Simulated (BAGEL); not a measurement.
**CH3F3Si (methyltrifluorosilane): HF/STO-3G (density fitting with qzvpp-jkfit)**

What is the energy change on altering one bond length of CH3F3Si (methyltrifluorosilane) at HF/STO-3G (density fitting with qzvpp-jkfit)? 

The calculation is run with BAGEL 1.2.2.

1 further run of the same task is left out (set aside as unsound or not needed). Runs told in other sessions of the task aren't counted.

**1. The system as given**

CH3F3Si: 8 atoms, total charge 0, spin state singlet. As SMILES, `C[Si](F)(F)F`. The coordinates come from a PBE0-D4/def2-TZVP relaxation.

Bond lengths: C1–Si2 1.828 Å, Si2–F3 1.579 Å, Si2–F4 1.579 Å, Si2–F5 1.579 Å, C1–H6 1.092 Å, C1–H7 1.092 Å, C1–H8 1.092 Å. Some angles: C1–Si2–F3 111.8°, C1–Si2–F4 111.8°, C1–Si2–F5 111.8°, F3–Si2–F4 107.1°, F3–Si2–F5 107.1°, F4–Si2–F5 107.1°, Si2–C1–H6 110.5°, Si2–C1–H7 110.5°, Si2–C1–H8 110.5°, H6–C1–H7 108.4°.

**2. The energy at HF/STO-3G (density fitting with qzvpp-jkfit)**

The input, job.json:

```json
{ "bagel" : [

{
  "title" : "molecule",
  "basis" : "sto-3g",
  "df_basis" : "qzvpp-jkfit",
  "angstrom" : true,
  "geometry" : [
    { "atom" : "C", "xyz" : [      -0.805300,      -0.182700,       0.524000 ] },
    { "atom" : "Si", "xyz" : [       0.702800,       0.141500,      -0.456400 ] },
    { "atom" : "F", "xyz" : [       1.973400,      -0.547200,       0.179200 ] },
    { "atom" : "F", "xyz" : [       0.569400,      -0.403000,      -1.932400 ] },
    { "atom" : "F", "xyz" : [       1.014000,       1.686000,      -0.557800 ] },
    { "atom" : "H", "xyz" : [      -1.002200,      -1.255200,       0.579500 ] },
    { "atom" : "H", "xyz" : [      -0.690300,       0.199900,       1.540100 ] },
    { "atom" : "H", "xyz" : [      -1.669800,       0.303700,       0.067900 ] }
  ]
},

{
  "title" : "hf"
},

{
  "title" : "print",
  "file" : "orbitals.molden",
  "orbitals" : true
}

]}
```

Command:

```
BAGEL_NUM_THREADS=1 BAGEL job.json > job.out
```

The program printed:

```text
* using 1 threads per process

  ===============================================================
  ===============================================================

  *** Geometry ***

  { "atom" : "C", "xyz" : [     -1.521796,     -0.345253,      0.990216 ] },
  { "atom" : "Si", "xyz" : [      1.328100,      0.267396,     -0.862471 ] },
  { "atom" : "F", "xyz" : [      3.729186,     -1.034058,      0.338639 ] },
  { "atom" : "F", "xyz" : [      1.076010,     -0.761560,     -3.651707 ] },
  { "atom" : "F", "xyz" : [      1.916182,      3.186078,     -1.054089 ] },
  { "atom" : "H", "xyz" : [     -1.893884,     -2.371984,      1.095096 ] },
  { "atom" : "H", "xyz" : [     -1.304478,      0.377756,      2.910367 ] },
  { "atom" : "H", "xyz" : [     -3.155465,      0.573910,      0.128312 ] },

  Number of auxiliary basis functions:      488

  Since a DF basis is specified, we compute 2- and 3-index integrals:
    o Being stored without compression. Storage requirement is 0.004 GB

  Number of basis functions:       32
  Number of electrons      :       50

    * METHOD: MOLECULE                             0.28

  *** RHF ***

  === Nuclear Repulsion ===
   263.8344035308

      * DIIS with orbital gradients will be used.

  === RHF iteration (sto-3g) ===
      0       -618.84364874          0.01646173           0.03
      1       -618.95584986          0.00306261           0.03
      2       -618.95981422          0.00086464           0.03
      3       -618.96035481          0.00022495           0.03
      4       -618.96038904          0.00004208           0.03
      5       -618.96039029          0.00000478           0.03
      6       -618.96039030          0.00000130           0.03
      7       -618.96039030          0.00000036           0.03
      8       -618.96039031          0.00000006           0.03
      9       -618.96039031          0.00000001           0.03
    * SCF iteration converged.

    * Permanent dipole moment:
           (    0.488781,     0.105002,    -0.317956) a.u.

    * METHOD: HF                                   0.45

    * METHOD: PRINT                                0.00

  ===============================================================
```

Wall time 0.86 s (1 thread of Arm Neoverse N1, shared host).

**3. The distorted shape**

The input, job.json:

```json
{ "bagel": [

{
  "title": "molecule",
  "basis": "sto-3g",
  "df_basis": "qzvpp-jkfit",
  "angstrom": true,
  "geometry": [
    { "atom": "C", "xyz": [   -1.821778,    0.368259,    0.015521 ] },
    { "atom": "Si", "xyz": [   -0.313678,    0.692459,   -0.964879 ] },
    { "atom": "F", "xyz": [    1.973400,   -0.547200,    0.179200 ] },
    { "atom": "F", "xyz": [   -0.447078,    0.147959,   -2.440879 ] },
    { "atom": "F", "xyz": [   -0.002478,    2.236959,   -1.066279 ] },
    { "atom": "H", "xyz": [   -2.018678,   -0.704241,    0.071021 ] },
    { "atom": "H", "xyz": [   -1.706778,    0.750859,    1.031621 ] },
    { "atom": "H", "xyz": [   -2.686278,    0.854659,   -0.440579 ] }
  ]
},
{ "title": "hf", "charge": 0 },
{ "title": "print", "file": "orbitals.molden", "orbitals": true }

]}
```

Command:

```
BAGEL_NUM_THREADS=1 BAGEL job.json > job.out
```

The program printed:

```text
* using 1 threads per process

  ===============================================================
  ===============================================================

  *** Geometry ***

  { "atom" : "C", "xyz" : [     -3.442661,      0.695909,      0.029330 ] },
  { "atom" : "Si", "xyz" : [     -0.592766,      1.308558,     -1.823357 ] },
  { "atom" : "F", "xyz" : [      3.729186,     -1.034058,      0.338639 ] },
  { "atom" : "F", "xyz" : [     -0.844855,      0.279602,     -4.612593 ] },
  { "atom" : "F", "xyz" : [     -0.004683,      4.227240,     -2.014975 ] },
  { "atom" : "H", "xyz" : [     -3.814749,     -1.330823,      0.134210 ] },
  { "atom" : "H", "xyz" : [     -3.225343,      1.418918,      1.949481 ] },
  { "atom" : "H", "xyz" : [     -5.076330,      1.615071,     -0.832574 ] },

  Number of auxiliary basis functions:      488

  Since a DF basis is specified, we compute 2- and 3-index integrals:
    o Being stored without compression. Storage requirement is 0.004 GB

  Number of basis functions:       32
  Number of electrons      :       50

    * METHOD: MOLECULE                             0.29

  *** RHF ***

  === Nuclear Repulsion ===
   231.0884034063

      * DIIS with orbital gradients will be used.

  === RHF iteration (sto-3g) ===
      0       -618.36652888          0.01837247           0.04
      1       -618.30017143          0.01999163           0.03
      2       -618.63600524          0.00622019           0.03
      3       -618.66135101          0.00135374           0.03
      4       -618.66246469          0.00022253           0.03
      5       -618.66249612          0.00007483           0.03
      6       -618.66250019          0.00002302           0.03
      7       -618.66250063          0.00000828           0.03
      8       -618.66250073          0.00000634           0.03
      9       -618.66250084          0.00000471           0.03
     10       -618.66250090          0.00000283           0.03
     11       -618.66250093          0.00000063           0.03
     12       -618.66250094          0.00000017           0.03
     13       -618.66250094          0.00000005           0.03
     14       -618.66250094          0.00000002           0.03
     15       -618.66250094          0.00000001           0.03
    * SCF iteration converged.

    * Permanent dipole moment:
           (    1.064832,    -0.216587,    -0.015544) a.u.

    * METHOD: HF                                   0.66

    * METHOD: PRINT                                0.00

  ===============================================================
```

Run time: 1.1 s. Hardware: 1 thread of Arm Neoverse N1, shared host.

**4. Results**

Level: HF/STO-3G (density fitting with qzvpp-jkfit).

| quantity | value |
| --- | --- |
| first shape: total energy | -618.96039 Eh |
| first shape: dipole moment | 1.51 D |
| first shape: HOMO energy | -10.45 eV |
| first shape: LUMO energy | 12.94 eV |
| first shape: HOMO–LUMO gap | 23.39 eV |
| distorted shape: total energy | -618.66250 Eh |
| distorted shape: dipole moment | 2.76 D |
| distorted shape: HOMO energy | -4.99 eV |
| distorted shape: LUMO energy | 3.24 eV |
| distorted shape: HOMO–LUMO gap | 8.23 eV |
| energy change with the Si2–F3 bond stretched from 1.579 to 2.842 Å | 8.106 eV |

One bond (distorted shape) is far stretched, which a spin-restricted single reference describes badly; a broken-symmetry solution may lie lower. With the Si2–F3 bond stretched from 1.579 to 2.842 Å the energy rises by 8.11 eV (187 kcal/mol). The first shape isn't relaxed at this level, so the change isn't measured from a minimum. A restricted reference can't describe the breaking bond well at this length. The minimal basis adds a large error of its own.
